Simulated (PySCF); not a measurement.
# MnH8O4 (+3): ligand-field states, part 2 of 3

PySCF 2.14.0. Atoms count from 0.

### Step 5. Ligand-field states: state-averaged CASSCF (angle to the S4 axis at 60°)

Job settings and geometry (Å):

```
{"job": {"kind": "lf", "basis": {"metal": "x2c-TZVPall", "ligand": "x2c-SVPall"}, "nevpt": true, "reuse": true}, "charge": 3, "metal": "Mn", "open_shell": "d4"}
Mn     0.000000     0.000000     0.000000
O      1.154322     1.154322     0.942500
H      0.958428     2.054444     1.230000
H      2.054444     0.958428     1.230000
O     -1.154322    -1.154322     0.942500
H     -0.958428    -2.054444     1.230000
H     -2.054444    -0.958428     1.230000
O     -1.154322     1.154322    -0.942500
H     -2.054444     0.958428    -1.230000
H     -0.958428     2.054444    -1.230000
O      1.154322    -1.154322    -0.942500
H      2.054444    -0.958428    -1.230000
H      0.958428    -2.054444    -1.230000
```

Method: state-averaged CASSCF of the metal d shell, SC-NEVPT2 on the averaged canonical orbitals, state-interaction spin-orbit coupling.

What it wrote:

```text
basis functions 144, electrons 62, active (4e, 5o)
start from the orbitals of the previous structure
stage 1: DIIS on the effective Fock matrix, level shift 0.30
cycle   1  E = -1456.7773904649  dE = -1.457e+03  max|g| = 2.296e+00
cycle   2  E = -1459.7620698818  dE = -2.985e+00  max|g| = 5.340e-01
cycle   3  E = -1460.0250543450  dE = -2.630e-01  max|g| = 1.484e-01
cycle   4  E = -1460.0592019040  dE = -3.415e-02  max|g| = 1.416e-01
cycle   5  E = -1460.0523766164  dE =  6.825e-03  max|g| = 1.528e-01
cycle   6  E = -1460.0710932933  dE = -1.872e-02  max|g| = 1.181e-01
cycle   7  E = -1460.0774798402  dE = -6.387e-03  max|g| = 8.519e-02
cycle   8  E = -1460.0825049738  dE = -5.025e-03  max|g| = 7.323e-02
cycle   9  E = -1460.0863434430  dE = -3.838e-03  max|g| = 4.917e-02
cycle  10  E = -1460.0883421356  dE = -1.999e-03  max|g| = 3.168e-02
cycle  11  E = -1460.0876857071  dE =  6.564e-04  max|g| = 3.711e-02
cycle  12  E = -1460.0865203792  dE =  1.165e-03  max|g| = 5.199e-02
cycle  13  E = -1460.0827280053  dE =  3.792e-03  max|g| = 8.415e-02
cycle  14  E = -1460.0706170952  dE =  1.211e-02  max|g| = 1.470e-01
cycle  15  E = -1460.0389030985  dE =  3.171e-02  max|g| = 2.355e-01
stage 2: quasi-Newton rotations from the point of smallest gradient
cycle  17  E = -1460.0889863446  dE = -6.442e-04  max|g| = 1.112e-02
cycle  18  E = -1460.0891054913  dE = -1.191e-04  max|g| = 4.968e-03
cycle  19  E = -1460.0891186148  dE = -1.312e-05  max|g| = 5.082e-04
cycle  20  E = -1460.0891189478  dE = -3.331e-07  max|g| = 1.056e-04
cycle  21  E = -1460.0891189787  dE = -3.088e-08  max|g| = 4.381e-05
cycle  22  E = -1460.0891189817  dE = -2.958e-09  max|g| = 1.219e-05
cycle  23  E = -1460.0891189819  dE = -2.517e-10  max|g| = 3.281e-06
converged average energy = -1460.0891189819

 mult deg   label        CASSCF/cm-1   NEVPT2/cm-1
   5   1   5B2                 0.0           0.0
   5   2   5E               5078.2        6250.4
   5   1   5A1              9402.4       10909.2
   3   2   3E              17374.4       14318.9
   5   1   5B1             12719.9       15803.2
   3   1   3A2             20677.6       18549.5
   1   1   1A1             23457.9       18861.5
   3   1   3B2             21381.7       20267.1
   3   2   3E              22589.7       21181.2
   3   1   3A2             25421.9       23084.4
   1   2   1E              26785.0       23232.6
   3   1   3A2             24063.2       23277.8
   3   1   3B2             25998.5       23499.5
   3   1   3A1             25138.3       23715.8
   3   2   3E              27564.3       26628.2
   3   2   3E              27522.2       26952.8
   1   1   1B1             31435.7       27388.4
   3   1   3B1             28581.9       27874.5
   3   2   3E              29169.0       28171.0
   1   1   1B2             31096.6       29248.2
   1   1   1A1             33146.3       29587.4
   3   1   3B2             32030.2       30546.0
   3   2   3E              32229.9       31456.0
   1   1   1A2             33429.5       32292.5
   3   1   3A1             32727.2       32339.1
   1   1   1B2             36215.0       33496.7
   1   2   1E              34820.8       33657.7
   3   1   3B2             37522.7       33759.3
   3   1   3B1             34460.5       35217.2
   1   2   1E              37103.8       35277.5
   1   1   1A2             38114.9       35704.1
   3   1   3A2             34737.5       35724.3
   3   2   3E              37838.4       36038.2
   3   1   3B1             36338.0       36254.3
   3   1   3A1             37350.3       36650.4
   3   2   3E              36612.1       37267.3
   1   1   1B1             39406.4       38644.1
   1   2   1E              42961.7       40832.4
   3   2   3E              41733.6       41285.5
   3   1   3A1             43778.7       41524.0
   3   1   3B1             44443.2       41915.2
   1   1   1A1             42606.5       42060.0
   1   1   1B2             44303.5       42126.4
   3   1   3A2             41511.3       42231.9
   1   1   1B2             45400.8       42517.0
   1   1   1A1             43561.7       42530.2
   1   2   1E              44009.8       43250.3
   1   2   1E              47176.0       45693.2
   1   1   1B1             45062.5       45694.4
   1   1   1A1             48878.2       46791.4
   1   1   1A1             50048.2       47245.4
   1   1   1B1             52117.5       48863.7
   1   2   1E              55208.0       51386.2
   1   1   1A2             55163.4       51765.7
   1   2   1E              56491.4       53580.5
   1   1   1B1             55923.7       54090.9
   3   2   3E              61589.4       55078.3
   1   1   1B2             57938.2       55867.1
   3   1   3B1             61933.8       56044.4
   3   1   3A2             62167.3       56547.2

spin-orbit levels / cm-1
      0.00  x1  5B2 1.00
      0.06  x1  5B2 1.00
      9.33  x2  5B2 1.00
     12.44  x1  5B2 1.00
   6096.62  x2  5E 1.00
   6145.85  x1  5E 0.99
   6184.53  x1  5E 1.00
   6243.50  x2  5E 0.99
   6321.75  x1  5E 1.00
   6333.97  x1  5E 1.00
   6422.65  x2  5E 1.00
  10932.74  x1  5A1 1.00
  10932.76  x1  5A1 1.00
  10936.18  x2  5A1 0.99
  10937.32  x1  5A1 0.99
  14099.43  x1  3E 0.98
  14207.63  x1  3E 1.00
  14342.34  x2  3E 0.99
  14475.14  x1  3E 1.00
  14495.64  x1  3E 1.00
  15814.43  x1  5B1 1.00
  15815.05  x2  5B1 1.00
  15817.01  x1  5B1 1.00
  15817.03  x1  5B1 1.00
  18562.36  x2  3A2 0.99
  18592.67  x1  3A2 0.99
  18901.66  x1  1A1 0.97
  20254.38  x2  3B2 0.98
  20292.09  x1  3B2 1.00
  21114.27  x1  3E 0.99
```

It took 8.4 s on 1 thread of Arm Neoverse V2, shared host; peak memory 0.32 GiB.

Key values:

```csv
quantity,value
spin-orbit constant ζ,333 cm⁻¹
```

Powder susceptibility:

```csv
T (K),χT (cm³ K/mol),μ(eff)
2,2.219,4.21
20,2.889,4.81
100,2.932,4.84
300,2.948,4.86
```

### Step 6. Ligand-field states: state-averaged CASSCF (angle to the S4 axis at 65°)

Job settings and geometry (Å):

```
{"job": {"kind": "lf", "basis": {"metal": "x2c-TZVPall", "ligand": "x2c-SVPall"}, "nevpt": true, "reuse": true}, "charge": 3, "metal": "Mn", "open_shell": "d4"}
Mn     0.000000     0.000000     0.000000
O      1.208014     1.208014     0.796635
H      1.028499     2.124514     1.039641
H      2.124514     1.028499     1.039641
O     -1.208014    -1.208014     0.796635
H     -1.028499    -2.124514     1.039641
H     -2.124514    -1.028499     1.039641
O     -1.208014     1.208014    -0.796635
H     -2.124514     1.028499    -1.039641
H     -1.028499     2.124514    -1.039641
O      1.208014    -1.208014    -0.796635
H      2.124514    -1.028499    -1.039641
H      1.028499    -2.124514    -1.039641
```

Level: state-averaged CASSCF of the metal d shell, SC-NEVPT2 on the averaged canonical orbitals, state-interaction spin-orbit coupling.

What it wrote:

```text
basis functions 144, electrons 62, active (4e, 5o)
start from the orbitals of the previous structure
stage 1: DIIS on the effective Fock matrix, level shift 0.30
cycle   1  E = -1459.0116570987  dE = -1.459e+03  max|g| = 1.465e+00
cycle   2  E = -1459.9982724905  dE = -9.866e-01  max|g| = 3.558e-01
cycle   3  E = -1460.0676913283  dE = -6.942e-02  max|g| = 8.996e-02
cycle   4  E = -1460.0641876139  dE =  3.504e-03  max|g| = 9.698e-02
cycle   5  E = -1460.0535327181  dE =  1.065e-02  max|g| = 1.274e-01
cycle   6  E = -1460.0448518862  dE =  8.681e-03  max|g| = 1.417e-01
cycle   7  E = -1460.0390617751  dE =  5.790e-03  max|g| = 1.585e-01
cycle   8  E = -1460.0121623704  dE =  2.690e-02  max|g| = 2.543e-01
cycle   9  E = -1459.9489468986  dE =  6.322e-02  max|g| = 4.058e-01
cycle  10  E = -1459.7925907341  dE =  1.564e-01  max|g| = 6.549e-01
cycle  11  E = -1459.5174808932  dE =  2.751e-01  max|g| = 9.309e-01
cycle  12  E = -1458.9050526040  dE =  6.124e-01  max|g| = 1.015e+00
cycle  13  E = -1457.9546635744  dE =  9.504e-01  max|g| = 1.231e+00
cycle  14  E = -1458.3082680461  dE = -3.536e-01  max|g| = 1.481e+00
cycle  15  E = -1457.8518165372  dE =  4.565e-01  max|g| = 1.744e+00
stage 2: quasi-Newton rotations from the point of smallest gradient
cycle  17  E = -1460.0830654705  dE = -1.537e-02  max|g| = 2.275e-02
cycle  18  E = -1460.0841344878  dE = -1.069e-03  max|g| = 2.072e-02
cycle  19  E = -1460.0843808450  dE = -2.464e-04  max|g| = 3.870e-03
cycle  20  E = -1460.0843963299  dE = -1.548e-05  max|g| = 5.289e-04
cycle  21  E = -1460.0843969486  dE = -6.187e-07  max|g| = 1.081e-04
cycle  22  E = -1460.0843969979  dE = -4.927e-08  max|g| = 4.341e-05
cycle  23  E = -1460.0843970018  dE = -3.989e-09  max|g| = 1.396e-05
cycle  24  E = -1460.0843970023  dE = -4.773e-10  max|g| = 1.739e-06
converged average energy = -1460.0843970023

 mult deg   label        CASSCF/cm-1   NEVPT2/cm-1
   5   1   5B2                 0.0           0.0
   5   2   5E               8970.8       10586.1
   5   1   5A1             12593.0       14685.1
   3   2   3E              18972.9       16077.9
   5   1   5B1             14927.9       18377.8
   3   1   3A2             21382.6       19439.1
   1   1   1A1             25738.8       21238.8
   3   1   3B2             22227.2       21242.1
   3   2   3E              23883.7       22149.8
   3   1   3A2             25988.0       23511.9
   3   1   3A1             25645.4       24014.1
   1   2   1E              28273.1       24887.8
   3   1   3B2             27632.1       25155.0
   3   2   3E              28325.1       26760.8
   3   1   3A2             28209.7       27975.7
   1   1   1B1             32484.7       28567.1
   3   1   3B1             30676.5       29745.5
   1   1   1B2             31661.9       29904.0
   1   1   1A1             33687.5       30122.8
   3   2   3E              31187.2       31767.1
   3   2   3E              32377.9       32028.6
   3   1   3B2             35024.8       34033.3
   1   2   1E              36375.3       34495.3
   3   2   3E              35483.0       35112.4
   1   1   1B2             38178.3       35493.5
   3   1   3A1             35655.5       36016.2
   1   1   1A2             39082.3       36691.8
   1   1   1A2             37862.6       36975.2
   3   1   3B2             40509.7       37302.5
   1   2   1E              39202.0       38032.4
   3   1   3A2             37142.2       38422.0
   3   1   3B1             36916.1       38592.1
   3   2   3E              41424.9       39319.9
   3   1   3A1             40131.5       40089.6
   1   1   1B1             41381.0       40587.4
   3   2   3E              39634.0       40903.5
   3   1   3B1             40697.1       41087.7
   1   2   1E              45377.3       42806.7
   1   1   1A1             46111.8       43748.0
   1   1   1A1             44134.1       43879.4
   3   1   3A1             46264.4       44382.9
   3   1   3B1             47162.6       44800.9
   1   1   1B2             46458.4       44946.1
   3   1   3A2             44802.2       45299.2
   3   2   3E              45090.4       45454.1
   1   2   1E              46057.6       46235.1
   1   1   1B2             49729.6       47259.3
   1   1   1B1             47892.6       48913.2
   1   2   1E              51149.4       50082.6
   1   1   1B1             53508.8       50710.4
   1   1   1A1             53377.9       51321.2
   1   1   1A1             52071.6       51538.4
   1   1   1A2             57021.1       54152.5
   1   2   1E              57977.7       55164.3
   1   2   1E              60290.1       57693.3
   3   2   3E              63658.5       58120.4
   3   1   3A2             63396.9       58613.0
   1   1   1B2             61014.6       58953.0
   1   1   1B1             61894.4       60641.5
   3   1   3B1             65823.0       60770.6

spin-orbit levels / cm-1
      0.00  x1  5B2 1.00
      0.04  x1  5B2 1.00
      9.31  x2  5B2 1.00
     12.41  x1  5B2 1.00
  10424.31  x2  5E 1.00
  10466.59  x1  5E 0.99
  10509.90  x1  5E 1.00
  10566.73  x2  5E 0.99
  10648.69  x1  5E 0.99
  10659.64  x1  5E 0.99
  10755.96  x2  5E 1.00
  14704.38  x2  5A1 0.99
  14704.40  x2  5A1 0.99
  14704.45  x1  5A1 1.00
  15886.01  x1  3E 0.98
  15986.81  x1  3E 1.00
  16104.92  x2  3E 0.99
  16216.10  x1  3E 0.99
  16237.37  x1  3E 1.00
  18382.93  x1  5B1 1.00
  18384.48  x2  5B1 1.00
  18389.38  x1  5B1 1.00
  18389.45  x1  5B1 1.00
  19455.56  x2  3A2 0.99
  19482.45  x1  3A2 0.99
  21235.09  x2  3B2 0.99
  21264.02  x1  3B2 0.99
  21279.97  x1  1A1 0.98
  22097.93  x1  3E 1.00
  22105.58  x1  3E 0.99
```

Wall time 8.5 s (1 thread of Arm Neoverse V2, shared host); peak memory 0.32 GiB.

In short:

```csv
quantity,value
spin-orbit constant ζ,334 cm⁻¹
```

Powder susceptibility:

```csv
T (K),χT (cm³ K/mol),μ(eff)
2,2.234,4.23
20,2.910,4.82
100,2.952,4.86
300,2.965,4.87
```

### Step 7. Ligand-field states: state-averaged CASSCF (angle to the S4 axis at 72°)

Job settings and geometry (Å):

```
{"job": {"kind": "lf", "basis": {"metal": "x2c-TZVPall", "ligand": "x2c-SVPall"}, "nevpt": true, "reuse": true}, "charge": 3, "metal": "Mn", "open_shell": "d4"}
Mn     0.000000     0.000000     0.000000
O      1.267660     1.267660     0.582497
H      1.106339     2.202354     0.760182
H      2.202354     1.106339     0.760182
O     -1.267660    -1.267660     0.582497
H     -1.106339    -2.202354     0.760182
H     -2.202354    -1.106339     0.760182
O     -1.267660     1.267660    -0.582497
H     -2.202354     1.106339    -0.760182
H     -1.106339     2.202354    -0.760182
O      1.267660    -1.267660    -0.582497
H      2.202354    -1.106339    -0.760182
H      1.106339    -2.202354    -0.760182
```

Level: state-averaged CASSCF of the metal d shell, SC-NEVPT2 on the averaged canonical orbitals, state-interaction spin-orbit coupling.

What it wrote:

```text
basis functions 144, electrons 62, active (4e, 5o)
start from the orbitals of the previous structure
stage 1: DIIS on the effective Fock matrix, level shift 0.30
cycle   1  E = -1458.0992592076  dE = -1.458e+03  max|g| = 1.853e+00
cycle   2  E = -1459.9077801421  dE = -1.809e+00  max|g| = 3.698e-01
cycle   3  E = -1460.0322172474  dE = -1.244e-01  max|g| = 1.531e-01
cycle   4  E = -1460.0536960117  dE = -2.148e-02  max|g| = 1.236e-01
cycle   5  E = -1460.0468138653  dE =  6.882e-03  max|g| = 1.458e-01
cycle   6  E = -1460.0485264701  dE = -1.713e-03  max|g| = 1.461e-01
cycle   7  E = -1460.0567027596  dE = -8.176e-03  max|g| = 1.228e-01
cycle   8  E = -1460.0651799332  dE = -8.477e-03  max|g| = 8.863e-02
cycle   9  E = -1460.0531071782  dE =  1.207e-02  max|g| = 1.570e-01
cycle  10  E = -1460.0082602545  dE =  4.485e-02  max|g| = 2.878e-01
cycle  11  E = -1459.8341294805  dE =  1.741e-01  max|g| = 5.949e-01
cycle  12  E = -1459.2986420935  dE =  5.355e-01  max|g| = 1.042e+00
cycle  13  E = -1458.1327650748  dE =  1.166e+00  max|g| = 1.394e+00
cycle  14  E = -1456.9773270710  dE =  1.155e+00  max|g| = 1.724e+00
cycle  15  E = -1456.2532820897  dE =  7.240e-01  max|g| = 1.923e+00
stage 2: quasi-Newton rotations from the point of smallest gradient
cycle  17  E = -1460.0729433802  dE = -7.763e-03  max|g| = 2.111e-02
cycle  18  E = -1460.0738116532  dE = -8.683e-04  max|g| = 1.044e-02
cycle  19  E = -1460.0738915745  dE = -7.992e-05  max|g| = 3.566e-03
cycle  20  E = -1460.0739021006  dE = -1.053e-05  max|g| = 2.544e-04
cycle  21  E = -1460.0739022566  dE = -1.560e-07  max|g| = 7.713e-05
cycle  22  E = -1460.0739022689  dE = -1.229e-08  max|g| = 4.034e-05
cycle  23  E = -1460.0739022702  dE = -1.286e-09  max|g| = 4.869e-06
converged average energy = -1460.0739022702

 mult deg   label        CASSCF/cm-1   NEVPT2/cm-1
   5   1   5B2                 0.0           0.0
   5   2   5E              14176.6       16359.5
   3   2   3E              20936.2       18331.0
   5   1   5A1             16620.8       19556.8
   3   1   3A2             22040.3       20399.0
   3   1   3B2             22729.0       21686.2
   5   1   5B1             17867.5       21807.3
   3   2   3E              24896.0       23048.1
   3   1   3A2             26642.4       24194.1
   3   1   3A1             26204.5       24412.2
   1   1   1A1             28807.8       24602.8
   3   1   3B2             28929.1       26334.6
   1   2   1E              30171.1       27048.9
   3   2   3E              29198.1       27224.8
   1   1   1B1             33647.7       29979.5
   1   1   1B2             32214.4       30564.1
   1   1   1A1             34407.7       30615.5
   3   1   3B1             32735.8       31556.7
   3   1   3A2             33636.7       33847.5
   1   2   1E              36973.0       34877.7
   3   2   3E              35460.3       36442.2
   1   1   1B2             40071.1       37275.7
   3   2   3E              36925.0       37417.5
   1   1   1A2             40064.3       37434.7
   3   2   3E              39645.1       39763.9
   3   1   3B2             39599.9       39837.8
   1   2   1E              42144.1       40404.3
   3   1   3A1             39443.8       40760.3
   3   1   3A2             40445.7       42020.9
   1   1   1B1             43301.9       42159.2
   3   1   3B1             39900.0       42294.8
   3   1   3B2             45159.2       42533.3
   1   1   1A2             43980.9       43605.1
   1   1   1A1             44423.2       43791.0
   3   2   3E              42674.7       44369.9
   3   1   3A1             43605.1       44404.2
   3   2   3E              46693.6       44651.5
   1   1   1A1             47693.7       45547.5
   3   1   3B1             45906.5       46917.3
   1   2   1E              47813.1       47477.9
   3   1   3A2             48154.9       47715.0
   3   1   3A1             49587.2       48315.3
   1   1   1B2             49141.1       48399.5
   1   2   1E              49300.8       48403.8
   3   1   3B1             51009.4       49016.7
   3   2   3E              49452.6       50131.3
   1   1   1B1             51306.9       52710.4
   1   1   1B1             55623.3       53714.1
   1   1   1B2             55539.7       53793.7
   1   1   1A1             56242.7       54850.1
   1   2   1E              56586.8       55846.6
   1   1   1A2             59681.9       57529.8
   1   2   1E              60985.3       59161.2
   1   1   1A1             59654.0       59498.6
   1   1   1B2             63812.0       60991.3
   1   2   1E              65124.0       62431.0
   3   1   3A2             66253.2       63131.4
   3   2   3E              67136.3       63571.6
   3   2   3E              71750.1       66793.8
   3   1   3B2             71636.8       67221.6

spin-orbit levels / cm-1
      0.00  x1  5B2 1.00
      0.03  x1  5B2 1.00
      8.76  x2  5B2 1.00
     11.67  x1  5B2 1.00
  16182.83  x2  5E 0.99
  16197.60  x1  5E 0.97
  16253.11  x1  5E 0.98
  16302.75  x2  5E 0.97
  16393.98  x1  5E 0.98
  16406.38  x1  5E 0.98
  16527.39  x2  5E 1.00
  18205.81  x1  3E 0.96
  18291.92  x1  3E 0.98
  18380.62  x2  3E 0.97
  18439.46  x1  3E 0.98
  18464.85  x1  3E 0.98
  19499.25  x1  5A1 0.89 3A2 0.09
  19516.40  x2  5A1 0.91 3A2 0.08
  19579.37  x1  5A1 0.99
  19579.54  x1  5A1 0.99
  20474.18  x2  3A2 0.92 5A1 0.07
  20512.19  x1  3A2 0.90 5A1 0.09
  21641.83  x2  3B2 0.79 5B1 0.21
  21645.27  x1  3B2 0.73 5B1 0.27
  21817.32  x1  5B1 1.00
  21817.40  x1  5B1 1.00
  21853.39  x2  5B1 0.79 3B2 0.21
  21866.40  x1  5B1 0.72 3B2 0.27
  22938.30  x1  3E 0.93 3A2 0.06
  23021.12  x1  3E 0.99
```

It took 8.4 s on 1 thread of Arm Neoverse V2, shared host; peak memory 0.31 GiB.

From this job:

```csv
quantity,value
spin-orbit constant ζ,336 cm⁻¹
```

Powder susceptibility:

```csv
T (K),χT (cm³ K/mol),μ(eff)
2,2.265,4.26
20,2.929,4.84
100,2.965,4.87
300,2.975,4.88
```

[end of part 2 of 3]
